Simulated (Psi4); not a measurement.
**UPBE0/aug-cc-pVDZ run of BCl2O (SMILES [O]B(Cl)Cl)**

What is the vertical ionisation energy of BCl2O at UPBE0/aug-cc-pVDZ? 

Program for the calculation: Psi4 1.11.

### 1 The structure to begin with

BCl2O: 4 atoms, total charge 0, spin state doublet. As SMILES, `[O]B(Cl)Cl`. The coordinates come from a PBE0-D4/def2-TZVP relaxation.

Bond lengths: O1–B2 1.328 Å, B2–Cl3 1.744 Å, B2–Cl4 1.744 Å. Angles: O1–B2–Cl3 117.7°, O1–B2–Cl4 117.7°, Cl3–B2–Cl4 124.6°.

### 2 Energy and gradient at UPBE0/aug-cc-pVDZ

bcl2o.py reads:

```python
import psi4

psi4.set_memory(1600000000)
psi4.set_num_threads(1)
psi4.core.set_output_file('bcl2o.out', False)

geom = psi4.geometry("""
0 2
O      0.159300    -1.173100    -0.780100
B      0.021500    -0.075700    -0.045700
Cl    -1.514200     0.187800     0.737800
Cl     1.388900     1.000900     0.067700
symmetry c1
""")

psi4.set_options({
    'reference': 'uks',
    'puream': True,
    'e_convergence': 1e-09,
    'd_convergence': 1e-08,
    'scf_type': 'pk',
    'dft_radial_points': 99,
    'dft_spherical_points': 590,
    'maxiter': 200,
})

e_tot, wfn = psi4.gradient('pbe0/aug-cc-pVDZ', return_wfn=True)
psi4.oeprop(wfn, 'LOWDIN_CHARGES', 'MAYER_INDICES', 'MULLIKEN_CHARGES', title='PBE0')
print('gradient / Eh bohr^-1')
print(e_tot.np.round(6))
print(f'energy = {wfn.energy():.10f} Eh')
```

Run with:

```console
python bcl2o.py
```

bcl2o.out:

```text
[...]
  Running in c1 symmetry.
[...]
  Nuclear repulsion =  171.614520346409535
[...]
  Multiplicity = 2
[...]
  Nalpha       = 24
  Nbeta        = 23
[...]
    Number of basis functions: 100
[...]
   @UKS iter   1: -1019.72841464543512    4.63303e-02   8.52027e-03 DIIS/ADIIS
[...]
   @UKS iter  14: -1020.14575789491141   -1.73941e-11   5.21210e-09 DIIS
[...]
   @S^2 Observed:                7.553008620E-01
[...]
  @UKS Final Energy: -1020.14575789491141
   => Energetics <=
    Nuclear Repulsion Energy =            171.6145203464095346
    One-Electron Energy =               -1748.2817440839760366
    Two-Electron Energy =                 608.4545063701297067
    DFT Exchange-Correlation Energy =     -51.9330405274746596
    Empirical Dispersion Energy =           0.0000000000000000
    VV10 Nonlocal Energy =                  0.0000000000000000
    Total Energy =                      -1020.1457578949114122
[...]
 Multipole Moments:
 ------------------------------------------------------------------------------------
     Multipole            Electronic (a.u.)      Nuclear  (a.u.)        Total (a.u.)
 ------------------------------------------------------------------------------------
 L = 1.  Multiply by 2.5417464519 to convert [e a0] to [Debye]
 Dipole X            :         -0.0760873            0.0491758           -0.0269114
 Dipole Y            :          0.6058655           -0.3916392            0.2142263
 Dipole Z            :          0.4054427           -0.2620850            0.1433576
 Magnitude           :                                                    0.2591689
[...]
  -Total Gradient:
     Atom            X                  Y                   Z
    ------   -----------------  -----------------  -----------------
       1       -0.000555188747     0.004408952947     0.002952517361
       2        0.000082572930    -0.000689938954    -0.000463405923
       3        0.004484063892    -0.000672307278    -0.002226584488
       4       -0.004011293076    -0.003047946515    -0.000263354258
[...]
  Mulliken Charges: (a.u.)
   Center  Symbol    Alpha    Beta     Spin     Total
       1     O     4.54188  3.61520  0.92668 -0.15708
       2     B     2.20416  2.30031 -0.09615  0.49553
       3    CL     8.62698  8.54224  0.08474 -0.16922
       4    CL     8.62698  8.54226  0.08472 -0.16923
   Total alpha = 24.00000, Total beta = 23.00000, Total charge = -0.00000
  Lowdin Charges: (a.u.)
   Center  Symbol    Alpha    Beta     Spin     Total
       1     O     4.37438  3.54239  0.83199  0.08323
       2     B     3.05494  3.05374  0.00120 -1.10868
[...]
```

Standard output:

```text
Memory set to   1.490 GiB by Python driver.
  Threads set to 1 by Python driver.
gradient / Eh bohr^-1
[[-5.550e-04  4.409e-03  2.953e-03]
 [ 8.300e-05 -6.900e-04 -4.630e-04]
 [ 4.484e-03 -6.720e-04 -2.227e-03]
 [-4.011e-03 -3.048e-03 -2.630e-04]]
energy = -1020.1457578949 Eh
```

Wall time 37 s (1 thread of Intel Xeon 6975P-C (Granite Rapids), shared host); peak memory 0.79 GiB.

### 3 The singlet cation

bcl2o.json reads:

```json
{
 "schema_name": "qcschema_input",
 "schema_version": 1,
 "molecule": {
  "schema_name": "qcschema_molecule",
  "schema_version": 2,
  "symbols": ["O", "B", "Cl", "Cl"],
  "geometry": [0.30103337, -2.21683772, -1.47417535, 0.04062911, -0.14305227, -0.08636048, -2.8614233, 0.35489057, 1.39423993, 2.62464061, 1.89142688, 0.12793446],
  "molecular_charge": 1,
  "molecular_multiplicity": 1,
  "fix_symmetry": "c1",
  "fix_com": true,
  "fix_orientation": true
 },
 "driver": "gradient",
 "model": {
  "method": "pbe0",
  "basis": "aug-cc-pVDZ"
 },
 "keywords": {
  "puream": true,
  "e_convergence": 1e-09,
  "d_convergence": 1e-08,
  "scf_type": "pk",
  "dft_radial_points": 99,
  "dft_spherical_points": 590,
  "scf_properties": ["MULLIKEN_CHARGES", "MAYER_INDICES", "QUADRUPOLE"]
 }
}
```

Run with:

```console
psi4 --qcschema bcl2o.json -n 1 --memory 1600MB
```

stdout:

```text
[...]
                   'protocols': {'error_correction': {'default_policy': True, 'policies': None},
                                 'native_files': 'none',
[...]
  Running in c1 symmetry.
[...]
  Nuclear repulsion =  171.614520431146673
[...]
  Multiplicity = 1
[...]
  Nalpha       = 23
  Nbeta        = 23
[...]
    Number of basis functions: 100
[...]
   @RKS iter   1: -1019.20944883319044    5.65296e-01   8.72180e-03 ADIIS/DIIS
[...]
   @RKS iter  15: -1019.67415032753843   -4.03588e-11   3.54330e-09 DIIS
[...]
  @RKS Final Energy: -1019.67415032753843
   => Energetics <=
    Nuclear Repulsion Energy =            171.6145204311466728
    One-Electron Energy =               -1735.4700919412334770
    Two-Electron Energy =                 595.7911497768642448
    DFT Exchange-Correlation Energy =     -51.6097285943159321
    Empirical Dispersion Energy =           0.0000000000000000
    VV10 Nonlocal Energy =                  0.0000000000000000
    Total Energy =                      -1019.6741503275384275
[...]
 Multipole Moments:
 ------------------------------------------------------------------------------------
     Multipole            Electronic (a.u.)      Nuclear  (a.u.)        Total (a.u.)
 ------------------------------------------------------------------------------------
 L = 1.  Multiply by 2.5417464519 to convert [e a0] to [Debye]
 Dipole X            :          1.3410846           -1.4138932           -0.0728086
 Dipole Y            :        -18.9776019           19.7374335            0.7598316
 Dipole Z            :        -13.1338302           13.6517594            0.5179293
 Magnitude           :                                                    0.9224402
 L = 2.  Multiply by 1.3450342976 to convert [e a0^2] to [Debye ang]
 Quadrupole XX       :       -273.6123177          257.0334101          -16.5789076
 Quadrupole XY       :        -59.9001952           61.7622047            1.8620095
[...]
  Mulliken Charges: (a.u.)
   Center  Symbol    Alpha    Beta     Spin     Total
       1     O     3.99351  3.99351  0.00000  0.01298
       2     B     2.19036  2.19036  0.00000  0.61928
       3    CL     8.40806  8.40806  0.00000  0.18388
       4    CL     8.40807  8.40807  0.00000  0.18386
   Total alpha = 23.00000, Total beta = 23.00000, Total charge =  1.00000
  Mayer Bond Indices:
[...]
  -Total Gradient:
     Atom            X                  Y                   Z
    ------   -----------------  -----------------  -----------------
       1        0.002860610015    -0.022770297871    -0.015238248405
       2       -0.000516026111     0.004058601261     0.002716111140
       3       -0.001809902981     0.009175655498     0.006407248395
       4       -0.000534466268     0.009534335422     0.006113749723
[...]
```

The result, in JSON:

```text
{
 "driver": "gradient",
 "model": {
  "method": "pbe0",
  "basis": "aug-cc-pVDZ"
 },
 "success": true,
 "return_result": [0.002860610014747699, -0.022770297871068157, -0.015238248404799815, -0.0005160261109655078, 0.004058601261409028, 0.002716111139556804, -0.001809902980768191, 0.009175655498330978, 0.006407248394824455, -0.0005344662678838097, 0.00953433542197582, 0.0061137497233383215],
 "properties": {
  "calcinfo_nbasis": 100,
  "calcinfo_nmo": 100,
  "calcinfo_nalpha": 23,
  "calcinfo_nbeta": 23,
  "calcinfo_natom": 4,
  "nuclear_repulsion_energy": 171.61452043114667,
  "return_energy": -1019.6741503275384,
  "return_gradient": [0.002860610014747699, -0.022770297871068157, -0.015238248404799815, -0.0005160261109655078, 0.004058601261409028, 0.002716111139556804, -0.001809902980768191, 0.009175655498330978, 0.006407248394824455, -0.0005344662678838097, 0.00953433542197582, 0.0061137497233383215],
  "scf_one_electron_energy": -1735.4700919412335,
  "scf_two_electron_energy": 595.7911497768642,
  "scf_xc_energy": -51.60972859431593,
  "scf_dipole_moment": [-0.07280858029030668, 0.7598316367094107, 0.5179292622946328],
  "scf_total_energy": -1019.6741503275384,
  "scf_total_gradient": [0.002860610014747699, -0.022770297871068157, -0.015238248404799815, -0.0005160261109655078, 0.004058601261409028, 0.002716111139556804, -0.001809902980768191, 0.009175655498330978, 0.006407248394824455, -0.0005344662678838097, 0.00953433542197582, 0.0061137497233383215],
  "scf_iterations": 15
 }
}
```

It took 32 s on 1 thread of Intel Xeon 6975P-C (Granite Rapids), shared host; peak memory 0.78 GiB.

### 4 What came out

At UPBE0/aug-cc-pVDZ:

```
                                          quantity           value
                       doublet BCl2O: total energy  -1020.14576 Eh
                      doublet BCl2O: dipole moment          0.66 D
 doublet BCl2O: HOMO energy (highest over α and β)        -9.71 eV
  doublet BCl2O: LUMO energy (lowest over α and β)        -5.57 eV
                               doublet BCl2O: ⟨S²⟩           0.755
           doublet BCl2O: largest force on an atom      0.274 eV/Å
                      singlet cation: total energy  -1019.67415 Eh
                       singlet cation: HOMO energy       -16.96 eV
                       singlet cation: LUMO energy       -14.67 eV
                     singlet cation: HOMO–LUMO gap         2.30 eV
          singlet cation: largest force on an atom      1.417 eV/Å
vertical ionisation energy (to the singlet cation)       12.833 eV
```

Removing an electron at fixed nuclei costs 12.83 eV (1238 kJ/mol). The largest force (doublet BCl2O) is 0.27 eV/Å: the shape isn't a stationary point for this species at this level. Only the singlet of the ionised species was computed; a triplet could lie lower.
